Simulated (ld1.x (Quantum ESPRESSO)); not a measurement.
# Pseudopotential generation for nitrogen: TM, PBE

Do these settings give a usable potential? It is generated, then checked for transferability, scattering, ghosts and hardness.

The numbers are computed with ld1.x (Quantum ESPRESSO) 7.5 (PBE, scalar-relativistic, spin-unpolarised reference atom).

## 1. The atom and the settings

Typed settings, in words:

```
element                 : nitrogen (N, Z = 7)
type                    : norm-conserving Troullier–Martins (Kleinman–Bylander form)
frozen core             : [He]
valence charge          : 5
reference configuration : 2s2 2p3
partial waves           : 2s (bound): rc 0.70 bohr; 2p (bound): rc 2.60 bohr; 3d channel at 0.15 Ry: rc 2.40 bohr
local potential         : all-electron potential smoothed inside 1.70 bohr (lloc = -1)
core correction         : not asked for
```

## 2. Generating the potential

N.in

```
 &input
   title='N', zed=7., rel=1, dft='PBE', iswitch=3,
   config='[He] 2s2 2p3 3d-2',
   nld=3, rlderiv=2.85, eminld=-3.0, emaxld=5.0, deld=0.02
 /
 &inputp
   pseudotype=2, tm=.true., lloc=-1, rcloc=1.70,
   nlcc=.false.,
   file_pseudopw='N.UPF', file_wfcaegen='ae.wfc', file_wfcncgen='nc.wfc', file_beta='beta', file_chi='chi'
 /
3
2S  1  0   2.00   0.00  0.70  0.70  0.0
2P  2  1   3.00   0.00  2.60  2.60  0.0
3D  3  2  -2.00   0.15  2.40  2.40  0.0
 &test
   configts(1)='2s2 2p3'
 /
```

Command:

```sh
$ ld1.x < N.in > N.out
```

What the program wrote to N.out (without the banner and most projector matrices):

```text
     Program LD1 v.7.5
     --------------------------- All-electron run ----------------------------

     N
     scalar relativistic calculation

     atomic number is  7.00
     dft =PBE   lsd =0 sic =0 latt =0  beta=0.20 tr2=1.0E-14
     Exchange-correlation= PBE
                           (   1   4   3   4   0   0   0)
     mesh =1085 r(mesh) =  99.89202 a.u. xmin = -7.00 dx = 0.01250
     1 Ry =  13.60569312 eV, c = 137.03599908

     n l     nl                  e(Ry)          e(Ha)          e(eV)
     1 0     1S 1( 2.00)       -28.2764       -14.1382      -384.7204
     2 0     2S 1( 2.00)        -1.3658        -0.6829       -18.5828
     2 1     2P 1( 3.00)        -0.5211        -0.2606        -7.0900

     final scf error:  5.8E-15 reached in  23 iterations

     Etot =    -108.906480 Ry,     -54.453240 Ha,   -1481.748142 eV

     Ekin =     108.686336 Ry,      54.343168 Ha,    1478.752934 eV
     Encl =    -256.222520 Ry,    -128.111260 Ha,   -3486.084983 eV
     Eh   =      51.762930 Ry,      25.881465 Ha,     704.270546 eV
     Exc  =     -13.133226 Ry,      -6.566613 Ha,    -178.686639 eV

     normalization and overlap integrals

     s(1S/1S) =  1.000000  <r> =   0.2297  <r2> =    0.0714  r(max) =   0.1483
     s(2S/2S) =  1.000000  <r> =   1.3197  <r2> =    2.1153  r(max) =   1.0167
     s(2P/2P) =  1.000000  <r> =   1.4841  <r2> =    2.9193  r(max) =   0.9793

     ------------------------ End of All-electron run ------------------------

     --------------------- Generating NC pseudopotential ---------------------

      Generating local potential from pseudized AE potential:
      Matching radius rcloc =   1.7000

      Local pseudo, rcloc= 1.697 Estimated cut-off energy=     8.55 Ry

      Wfc   2S  rcut= 0.708  Using Troullier-Martins method

      Wfc   2P  rcut= 2.596  Using Troullier-Martins method

      Wfc   3D  rcut= 2.409  Using Troullier-Martins method

     ------------------- End of pseudopotential generation -------------------

     [... the all-electron block is printed once more ...]


     Computing logarithmic derivative in   2.85154
     Computing logarithmic derivative in   2.85154
     Computing the partial wave expansion
     R is outside the sphere for l=    0 j= 0.00
     R is outside the sphere for l=    1 j= 0.00
     R is outside the sphere for l=    2 j= 0.00

     ---------------------- Testing the pseudopotential ----------------------

     N
     scalar relativistic calculation

     atomic number is  7.00   valence charge is  5.00
     dft =PBE   lsd =0 sic =0 latt =0  beta=0.20 tr2=1.0E-14
     mesh =1085 r(mesh) =  99.89202 xmin = -7.00 dx = 0.01250

     n l     nl             e AE (Ry)        e PS (Ry)    De AE-PS (Ry)
     1 0     2S   1( 2.00)       -1.36581       -1.36581       -0.00001
     2 1     2P   1( 3.00)       -0.52111       -0.52111        0.00000

     eps = 5.8E-16  iter =  6

     Etot =    -108.906480 Ry,     -54.453240 Ha,   -1481.748142 eV
     Etotps =   -18.742316 Ry,      -9.371158 Ha,    -255.002193 eV

     Ekin =      10.447859 Ry,       5.223930 Ha,     142.150365 eV
     Encl =     -37.652536 Ry,     -18.826268 Ha,    -512.288849 eV
     Ehrt =      15.713041 Ry,       7.856520 Ha,     213.786808 eV
     Ecxc =      -4.331591 Ry,      -2.165795 Ha,     -58.934292 eV
     Epseu=      -2.919089 Ry,      -1.459544 Ha,     -39.716225 eV

     ---------------------- End of pseudopotential test ----------------------
```

It took 1.4 s on 1 thread of Neoverse-V1, shared host. (Generation and the later configuration tests together.)

Partial waves on a coarse radial grid (AE all-electron, PS pseudo):

| r (bohr) | 2s AE | 2s PS |
| --- | --- | --- |
| 0.130 | -0.3851 | 0.1188 |
| 0.260 | -0.1539 | 0.2330 |
| 0.390 | 0.1875 | 0.3529 |
| 0.520 | 0.4817 | 0.5097 |
| 0.650 | 0.6921 | 0.6923 |
| 0.780 | 0.8208 | 0.8208 |
| 0.910 | 0.8824 | 0.8824 |
| 1.040 | 0.8945 | 0.8945 |
| 1.170 | 0.8724 | 0.8724 |
| 1.300 | 0.8285 | 0.8285 |
| 1.430 | 0.7719 | 0.7719 |
| 1.560 | 0.7089 | 0.7089 |
| 1.690 | 0.6440 | 0.6440 |
| 1.820 | 0.5801 | 0.5801 |
| 1.950 | 0.5191 | 0.5191 |
| 2.080 | 0.4619 | 0.4619 |
| 2.210 | 0.4093 | 0.4093 |
| 2.340 | 0.3614 | 0.3614 |
| 2.470 | 0.3181 | 0.3181 |
| 2.600 | 0.2794 | 0.2794 |
| 2.730 | 0.2449 | 0.2449 |
| 2.860 | 0.2143 | 0.2143 |
| 2.990 | 0.1872 | 0.1872 |
| 3.120 | 0.1633 | 0.1633 |
| 3.250 | 0.1423 | 0.1423 |
| 3.380 | 0.1239 | 0.1239 |

## 3. Transferability test

N.test.in

```
 &input
   title='N', zed=7., rel=1, dft='PBE', iswitch=2,
   config='[He] 2s2 2p3 3d-2'
 /
 &test
   file_pseudo='N.UPF', nconf=8,
   configts(1)='2s2 2p3',
   configts(2)='2s2 2p2',
   configts(3)='2s2 2p1',
   configts(4)='2s2 2p0',
   configts(5)='2s1 2p4',
   configts(6)='2s0 2p5',
   configts(7)='2s2 2p3.3',
   configts(8)='2s2 2p2.5'
 /
```

Command:

```sh
$ ld1.x < N.test.in > N.test.out
```

N.test.out, the pseudopotential blocks, each with the warnings that came before it:

```text
     ---------------------- Testing the pseudopotential ----------------------

     N
     scalar relativistic calculation

     atomic number is  7.00   valence charge is  5.00
     dft =PBE   lsd =0 sic =0 latt =0  beta=0.20 tr2=1.0E-14
     mesh =1085 r(mesh) =  99.89202 xmin = -7.00 dx = 0.01250

     n l     nl             e AE (Ry)        e PS (Ry)    De AE-PS (Ry)
     1 0     2S   1( 2.00)       -1.36581       -1.36581       -0.00001
     2 1     2P   1( 3.00)       -0.52111       -0.52111        0.00000

     eps = 3.2E-16  iter =  6

     Etot =    -108.906480 Ry,     -54.453240 Ha,   -1481.748142 eV
     Etotps =   -18.742316 Ry,      -9.371158 Ha,    -255.002194 eV

     Ekin =      10.447859 Ry,       5.223930 Ha,     142.150364 eV
     Encl =     -37.652536 Ry,     -18.826268 Ha,    -512.288849 eV
     Ehrt =      15.713041 Ry,       7.856520 Ha,     213.786808 eV
     Ecxc =      -4.331591 Ry,      -2.165795 Ha,     -58.934292 eV
     Epseu=      -2.919089 Ry,      -1.459544 Ha,     -39.716225 eV

     ---------------------- End of pseudopotential test ----------------------

     ---------------------- Testing the pseudopotential ----------------------

     N
     [...]
     n l     nl             e AE (Ry)        e PS (Ry)    De AE-PS (Ry)
     1 0     2S   1( 2.00)       -2.38592       -2.38277       -0.00316
     2 1     2P   1( 2.00)       -1.52057       -1.49538       -0.02519  !

     eps = 5.3E-16  iter =  9

     Etot =    -107.907526 Ry,     -53.953763 Ha,   -1468.156687 eV
     Etotps =   -17.752015 Ry,      -8.876008 Ha,    -241.528473 eV
     dEtot_ae =       0.998954 Ry
     dEtot_ps =       0.990300 Ry,   Delta E=       0.008653 Ry

     [...]
     ---------------------- End of pseudopotential test ----------------------

     Warning: n=2, l=1 expected 0 nodes, found 1
     ---------------------- Testing the pseudopotential ----------------------

     N
     [...]
     n l     nl             e AE (Ry)        e PS (Ry)    De AE-PS (Ry)
     1 0     2S   1( 2.00)       -3.61318       -3.57011       -0.04307  !
     2 1     2P   1( 1.00)       -2.75706       -2.64199       -0.11507  !

     eps = 2.9E-16  iter =  9

     Etot =    -105.786813 Ry,     -52.893407 Ha,   -1439.302915 eV
     Etotps =   -15.694603 Ry,      -7.847302 Ha,    -213.535958 eV
     dEtot_ae =       3.119667 Ry
     dEtot_ps =       3.047712 Ry,   Delta E=       0.071954 Ry

     [...]
     ---------------------- End of pseudopotential test ----------------------

     ---------------------- Testing the pseudopotential ----------------------

     N
     [...]
     n l     nl             e AE (Ry)        e PS (Ry)    De AE-PS (Ry)
     1 0     2S   1( 2.00)       -5.00709       -4.86499       -0.14210  !
     2 1     2P   1( 0.00)       -4.19522       -3.89524       -0.29999  !

     eps = 2.0E-15  iter = 12

     Etot =    -102.326325 Ry,     -51.163163 Ha,   -1392.220578 eV
     Etotps =   -12.432485 Ry,      -6.216242 Ha,    -169.152569 eV
     dEtot_ae =       6.580155 Ry
     dEtot_ps =       6.309831 Ry,   Delta E=       0.270324 Ry

     [...]
     ---------------------- End of pseudopotential test ----------------------

     ---------------------- Testing the pseudopotential ----------------------

     N
     [...]
     n l     nl             e AE (Ry)        e PS (Ry)    De AE-PS (Ry)
     1 0     2S   1( 1.00)       -1.39869       -1.41268        0.01400  !
     2 1     2P   1( 4.00)       -0.55190       -0.56291        0.01101  !

     eps = 3.3E-15  iter = 10

     Etot =    -108.060693 Ry,     -54.030347 Ha,   -1470.240630 eV
     Etotps =   -17.894934 Ry,      -8.947467 Ha,    -243.472986 eV
     dEtot_ae =       0.845786 Ry
     dEtot_ps =       0.847381 Ry,   Delta E=      -0.001595 Ry

     [...]
     ---------------------- End of pseudopotential test ----------------------

     ---------------------- Testing the pseudopotential ----------------------

     N
     [...]
     n l     nl             e AE (Ry)        e PS (Ry)    De AE-PS (Ry)
     1 0     2S   1( 0.00)       -1.42868       -1.45762        0.02894  !
     2 1     2P   1( 5.00)       -0.58014       -0.60112        0.02098  !

     eps = 1.6E-15  iter = 11

     Etot =    -107.213001 Ry,     -53.606501 Ha,   -1458.707190 eV
     Etotps =   -17.042132 Ry,      -8.521066 Ha,    -231.870021 eV
     dEtot_ae =       1.693479 Ry
     dEtot_ps =       1.700183 Ry,   Delta E=      -0.006705 Ry

     [...]
     ---------------------- End of pseudopotential test ----------------------

     ---------------------- Testing the pseudopotential ----------------------

     N
     [...]
     n l     nl             e AE (Ry)        e PS (Ry)    De AE-PS (Ry)
     1 0     2S   1( 2.00)       -1.11160       -1.10944       -0.00216
     2 1     2P   1( 3.30)       -0.27726       -0.27781        0.00055

     eps = 3.5E-16  iter = 10

     Etot =    -109.025475 Ry,     -54.512738 Ha,   -1483.367158 eV
     Etotps =   -18.861446 Ry,      -9.430723 Ha,    -256.623048 eV
     dEtot_ae =      -0.118996 Ry
     dEtot_ps =      -0.119131 Ry,   Delta E=       0.000135 Ry

     [...]
     ---------------------- End of pseudopotential test ----------------------

     ---------------------- Testing the pseudopotential ----------------------

     N
     [...]
     n l     nl             e AE (Ry)        e PS (Ry)    De AE-PS (Ry)
     1 0     2S   1( 2.00)       -1.84634       -1.84775        0.00140
     2 1     2P   1( 2.50)       -0.98810       -0.98136       -0.00674  !

     eps = 2.8E-15  iter =  9

     Etot =    -108.532115 Ry,     -54.266058 Ha,   -1476.654655 eV
     Etotps =   -18.369235 Ry,      -9.184617 Ha,    -249.926171 eV
     dEtot_ae =       0.374364 Ry
     dEtot_ps =       0.373081 Ry,   Delta E=       0.001284 Ry

     [...]
     ---------------------- End of pseudopotential test ----------------------
```

Energies count from the reference configuration 2s2 2p3; the error is all-electron less pseudo. A star marks tests that logged a warning. The frozen-core shift comes from a second all-electron run, not shown, with the core orbitals held at their reference shape; it is that run's ΔE less the relaxed one.

| valence configuration | charge | ΔE all-electron (eV) | error AE − PS (meV) | frozen-core shift (meV) |
| --- | --- | --- | --- | --- |
| 2s2 2p2 | +1 | 13.591 | +118 | +0.1 |
| 2s2 2p1 * | +2 | 42.445 | +979 | +1.8 |
| 2s2 2p0 | +3 | 89.528 | +3678 | +10.0 |
| 2s1 2p4 | 0 | 11.508 | -22 | +0.4 |
| 2s0 2p5 | 0 | 23.041 | -91 | +1.6 |
| 2s2 2p3.3 | -0.3 | -1.619 | +1.8 | 0.0 |
| 2s2 2p2.5 | +0.5 | 5.093 | +17 | 0.0 |

## 4. Does it scatter like the atom?

Taken from the files of the generation run. The phase is arctan(r·u′/u) with u = r·R, unwrapped, with energies in Ry. A pole is an energy at which the radial function vanishes at the test radius. The pseudo phase is shifted by a multiple of π to meet the all-electron one at the reference energy. Levels narrower than the energy grid can be missing from the poles. The last column is the largest difference on the grid between −1 and +1 Ry.

| channel | radius (bohr) | reference (Ry) | poles AE | poles PS | window around the reference with phases within 0.05 rad (Ry) | largest difference near zero (rad) |
| --- | --- | --- | --- | --- | --- | --- |
| s | 2.85 | -1.37 | -1.25, 3.25 | -1.25, 3.40 | below 0.7 | 0.062 |
| p | 2.85 | -0.52 | -0.34, 3.43 | -0.34, 4.06 | below 0.7 | 0.075 |
| d | 2.85 | 0.15 | 2.68 | 2.70 | below 4.2 | 0.001 |

Phases (rad) along the scan:

```
E (Ry)    p AE    p PS    s AE    s PS
 -3.00   1.363   1.364   1.348   1.348
 -2.52   1.343   1.343   1.317   1.317
 -2.04   1.313   1.314   1.258   1.258
 -1.56   1.264   1.266   0.891   0.891
 -1.08   1.151   1.153  -1.715  -1.714
 -0.60  -0.342  -0.339  -1.855  -1.853
 -0.12  -1.742  -1.737  -1.982  -1.978
  0.36  -1.938  -1.920  -2.228  -2.215
  0.84  -2.243  -2.168  -2.973  -2.911
  1.32  -3.218  -2.865  -4.046  -3.995
  1.80  -4.202  -3.977  -4.425  -4.401
  2.28  -4.493  -4.388  -4.574  -4.557
  2.76  -4.616  -4.544  -4.656  -4.641
  3.24  -4.689  -4.627  -4.712  -4.697
  3.72  -4.745  -4.682  -4.758  -4.741
  4.20  -4.796  -4.724  -4.804  -4.782
  4.68  -4.856  -4.761  -4.857  -4.825
```

## 5. Cutoff and ghost test in a Bessel basis

This step uses the generator's waves and projectors in a separate script. Basis: spherical Bessel functions vanishing at 20 bohr, q² up to the cutoff; potential fixed at the reference.

All-electron valence levels (Ry): 2s -1.3658, 2p -0.5211. The lowest levels of each channel (Ry) by cutoff; the last column sums, over occupied levels, occupation times the distance from the level at 400 Ry. A positive value at high cutoff is not a bound level.

```
cutoff (Ry)     s #1     p #1    d #1    f #1  Σ f·Δε (mRy)
          8  -1.0099  -0.2237  0.0768  0.1195        1603.8
         15  -1.1502  -0.4807  0.0768  0.1195         552.2
         25  -1.2799  -0.5206  0.0768  0.1195         172.9
         40  -1.3405  -0.5210  0.0768  0.1195          50.7
         55  -1.3466  -0.5211  0.0768  0.1195          38.2
         90  -1.3518  -0.5211  0.0768  0.1195          27.7
        120  -1.3601  -0.5211  0.0768  0.1195          11.2
        140  -1.3632  -0.5211  0.0768  0.1195           5.0
        180  -1.3643  -0.5211  0.0768  0.1195           2.7
        260  -1.3651  -0.5211  0.0768  0.1195           1.2
        300  -1.3655  -0.5211  0.0768  0.1195           0.3
        400  -1.3657  -0.5211  0.0768  0.1195           0.0
```

The sum stays within 10 mRy from 140 Ry and within 1 mRy from 300 Ry. The sum leaves out empty levels, which can need more. Ghost test: no level below the all-electron spectrum of its channel (s, p, d, f tested).

## 6. What came out

| quantity | value |
| --- | --- |
| cutoffs for 10 and 1 mRy, occupied levels | 140 Ry and 300 Ry |
| bound ghosts | none found |
| largest test error (AE − PS) | +3678 meV, for 2s2 2p0 |
| largest phase difference near zero energy, channels read | 0.075 rad |

**Reading.** The worst unpolarised test, 2s2 2p0, is off by 3678 meV on 89.5 eV; by total energies transferability rates as poor. That test lies far up in energy; among those under 40 eV, nearer to bonding, the largest error is 118 meV. Freezing the core alone would shift it much less, so the error comes from the pseudisation. The potential is very hard: the looser tolerance needs 140 Ry. The slowest occupied level is 2s: taken alone it needs 260 Ry to come within 1 mRy, against 25 Ry for 2p. The Bessel-basis test finds no level below the valence levels. Near zero energy the largest phase difference among the channels read is 0.08 rad, in the p channel.
